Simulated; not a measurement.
A first try at an atomisation energy of CH₃BS, SMILES BC=S, using the program through its Python package.

Input file `ch3bs.xyz`:
```text
6

B    -1.10321   -0.46222   -0.83789
C     1.07316    0.50436    0.80048
S     2.74989   -1.29633    1.81090
H    -1.38798   -2.52445   -1.29936
H    -2.60193    1.12078   -1.73342
H     1.34962    2.53673    1.17199
```

Script `tae_ch3bs.py`:
```python
"""Energy to split CH3BS into its atoms."""

from collections import Counter

import dft as az


def energy(molecule, charge=0, unpaired=0):
    calc = (
        molecule.calculation()
        .basis(gaussian="cc-pVDZ")
        .functional("b3lyp")
    )
    if charge:
        calc = calc.charge(charge)
    if unpaired:
        calc = calc.spin("collinear", total=unpaired)
    return calc.run(threads=1).report["free_energy_ev"]

molecule = az.Crystal.molecule_from_extxyz("ch3bs.xyz")

# unpaired electrons of the ground-state atoms
unpaired = {"B": 1, "C": 2, "S": 2, "H": 1}
counts = Counter(site.symbol for site in molecule.cartesian_sites)
atom_energy = {s: energy(az.Crystal.molecule().atom(s, (0, 0, 0)), 0, unpaired[s]) for s in counts}
whole = energy(molecule, 0, 0)
for s, e in atom_energy.items():
    print(f"{s:2s} x{counts[s]}  {e:14.5f} eV")
print(f"CH3BS: {whole:.5f} eV")
split = sum(counts[s] * e for s, e in atom_energy.items()) - whole
print(f"atomisation energy (no zero-point term): {23.060548 * split:.1f} kcal/mol, {split / sum(counts.values()):.3f} eV an atom")
```

```console
$ python tae_ch3bs.py
B  x1      -671.05652 eV
C  x1     -1030.00471 eV
S  x1    -10833.53535 eV
H  x3       -13.63992 eV
CH3BS: -12577.79592 eV
atomisation energy (no zero-point term): 52.6 kcal/mol, 0.380 eV an atom
```

The script ran to its end, but the result can't be trusted. Why?

The fault: lengths in bohr are read as angstrom. The correction:

```diff
--- ch3bs.xyz
+++ ch3bs.xyz
@@ -3,6 +3,6 @@
-B    -1.10321   -0.46222   -0.83789
-C     1.07316    0.50436    0.80048
-S     2.74989   -1.29633    1.81090
-H    -1.38798   -2.52445   -1.29936
-H    -2.60193    1.12078   -1.73342
-H     1.34962    2.53673    1.17199
+B    -0.58380   -0.24460   -0.44340
+C     0.56790    0.26690    0.42360
+S     1.45520   -0.68600    0.95830
+H    -0.73450   -1.33590   -0.68760
+H    -1.37690    0.59310   -0.91730
+H     0.71420    1.34240    0.62020
```

After the fix:

Output of `python tae_ch3bs.py`:
```text
B  x1      -671.05652 eV
C  x1     -1030.00471 eV
S  x1    -10833.53535 eV
H  x3       -13.63992 eV
CH3BS: -12594.68442 eV
atomisation energy (no zero-point term): 442.0 kcal/mol, 3.195 eV an atom
```

Total energies depend on the basis set; only differences at equal settings carry meaning. The geometry is a force-field or estimated start, not a minimum of this method, and the basis set is short of its limit. All parts are taken at fixed geometry, without zero-point energy. b3lyp holds the VWN-RPA fit, as in Gaussian; the form of ORCA and Turbomole is b3lyp5. For Al to Cl the sets with a tight d function, cc-pV(X+d)Z, are usual. Finished in 1.2 s on 1 thread of Intel(R) Xeon(R) 6975P-C (Granite Rapids) (shared host), peak memory 0.17 GiB.

(Lines on the test bed's own set-up are left out of the output.)
